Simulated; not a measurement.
# Te2 (ditellurium): levels of theory compared

Wanted: a comparison of 4 runs (UHF/STO-3G, UPBE/STO-3G, USVWN5/STO-3G, UMP2/STO-3G) of Te2 (ditellurium). 

The results are computed with an electronic-structure code.

74 further runs of the same task are left out: 52 that didn't finish, 22 set aside as unsound or not needed.

**1. The system as given**

The species is Te2 (2 atoms), meant as a triplet with charge 0. SMILES: `[Te]=[Te]`. The Te2–Te1 distance was set to 5.205 Å, away from the relaxed value.

**2. A single-point energy at UHF/STO-3G (run 1)**

Contents of in.yaml:

```yaml
crystal:
  periodic: [false, false, false]
  atoms:
    - {symbol: Te, position_ang: [0.000000, 0.000000, -2.602530]}
    - {symbol: Te, position_ang: [0.000000, 0.000000, 2.602570]}
basis:
  gaussian: {orbitals: STO-3G}
magnetization: {spin_polarized: true, initial_magnetization: 2}
hamiltonian: {xc: hf}
accuracy: high
```

On the command line:

```sh
$ dft run in.yaml --threads 1 --pin off --max-ram 2610MiB --events-out events.jsonl --progress --plain --runs-dir runs
```

Output, shortened:

```text
Warning: RAYON_NUM_THREADS=1 ignored (pool sized by the plan → 1); use --threads N
Functional definition: HF
  name "HF"
[...]
604 factors; integrals over basis functions are off by at most 3.9e-9 eV
[...]
mean field -356311.85059429 eV, -13094.2189924936 hartree, gradient 2.8e-8 eV, S^2 2.999987; 14 other end points of the search recorded, 0 dependent functions left out
reference -356311.85059429 eV, -13094.2189924936 hartree; 53, 51 occupied and 1, 3 virtual orbitals, 604 factors
Total energy: -356311.85059429 eV, -13094.2189924936 hartree
```

Run time: 50 s. Hardware: 1 thread of Arm Neoverse V1, shared host; peak memory 0.31 GiB.

**3. A single-point energy at UPBE/STO-3G (run 2)**

Contents of job.yaml:

```yaml
crystal:
  periodic: [false, false, false]
  atoms:
    - {symbol: Te, position_ang: [0.000000, 0.000000, -2.602530]}
    - {symbol: Te, position_ang: [0.000000, 0.000000, 2.602570]}
basis:
  gaussian:
    orbitals: STO-3G
total_charge: 0
magnetization:
  spin_polarized: true
  initial_magnetization: 2
hamiltonian:
  xc: pbe
accuracy: high
```

On the command line:

```sh
$ dft run job.yaml --threads 1 --pin off --max-ram 2610MiB --events-out events.jsonl --progress --plain --runs-dir runs
```

Output, shortened:

```text
Warning: RAYON_NUM_THREADS=1 ignored (pool sized by the plan → 1); use --threads N
Functional definition: PBE
  name "PBE"
[...]
604 factors; integrals over basis functions are off by at most 3.9e-9 eV
[...]
mean field -356390.24609463 eV, -13097.0999739926 hartree, gradient 1.8e-8 eV, S^2 2.999968; 25 other end points of the search recorded, 0 dependent functions left out
reference -356390.24609686 eV, -13097.0999740744 hartree; 53, 51 occupied and 1, 3 virtual orbitals, 604 factors
Total energy: -356390.24609686 eV, -13097.0999740744 hartree
```

Run time: 96 s. Hardware: 1 thread of Arm Neoverse V1, shared host; peak memory 0.15 GiB.

Run 3 isn't shown in full; the table further down has it.

**4. The energy at UMP2/STO-3G (run 4)**

Contents of in.yaml:

```yaml
basis:
  gaussian: {orbitals: STO-3G}
crystal:
  periodic: [false, false, false]
  atoms:
    - {symbol: Te, position_ang: [0.000000, 0.000000, -2.602530]}
    - {symbol: Te, position_ang: [0.000000, 0.000000, 2.602570]}
magnetization: {spin_polarized: true, initial_magnetization: 2}
correlation: {method: mp2, frozen_orbitals: {Te: 18}}
accuracy: high
```

On the command line:

```sh
$ dft run in.yaml --threads 1 --pin off --max-ram 2610MiB --events-out events.jsonl --progress --plain --runs-dir runs
```

Output, shortened:

```text
Warning: RAYON_NUM_THREADS=1 ignored (pool sized by the plan → 1); use --threads N
[... 2 set-up lines as earlier in the session ...]
[...]
604 factors; integrals over basis functions are off by at most 3.9e-9 eV
[...]
mean field -356311.85059429 eV, -13094.2189924936 hartree, gradient 5.0e-11 eV, S^2 2.999987; 28 other end points of the search recorded, 0 dependent functions left out
36 core orbitals not correlated: weight in the atoms' cores, before any rotation towards them, 1.000 or more for the frozen orbitals, at most 0.000 for the correlated occupied ones
reference -356311.85059429 eV, -13094.2189924936 hartree; 17, 15 occupied and 1, 3 virtual orbitals, 604 factors
second order -0.02527510 eV of doubles, -0.00000000 eV of singles
Total energy: -356311.87586939 eV, -13094.2199213362 hartree
```

Run time: 88 s. Hardware: 1 thread of Arm Neoverse V1, shared host; peak memory 0.32 GiB.

**5. Overview of the runs**

| run | level | frozen core orbitals | energy (Eh) | ⟨S²⟩ | wall time |
| --- | --- | --- | --- | --- | --- |
| 1 | UHF/STO-3G | – | -13094.218992 | 3.000 | 50 s |
| 2 | UPBE/STO-3G | – | -13097.099974 | 3.000 | 96 s |
| 3 | USVWN5/STO-3G | – | -13086.343150 | 3.000 | 58 s |
| 4 | UMP2/STO-3G | 36 | -13094.219921 | 3.000 | 88 s |

**6. Results**

| quantity | value |
| --- | --- |
| run 4: total energy | -13094.21992 Eh |
| run 4: correlation energy (36 core orbitals frozen) | -0.9 mEh |
| run 4: ⟨S²⟩ of the reference determinant | 3.000 |

Totals of different functionals can't be ranked against each other. In runs 1, 2, 3, 4 the basis is minimal, so the values are rough. In runs 1, 2, 3, 4 relativity is left out where basis or elements ask for it. Spin contamination of the reference: run 4 ⟨S²⟩ = 3.00, run 1 ⟨S²⟩ = 3.00, run 2 ⟨S²⟩ = 3.00, run 3 ⟨S²⟩ = 3.00. Where it is this large, the reference is a mixture of spin states, and values that rest on it are in doubt. All runs together took 4.9 min, the longest 96 s.
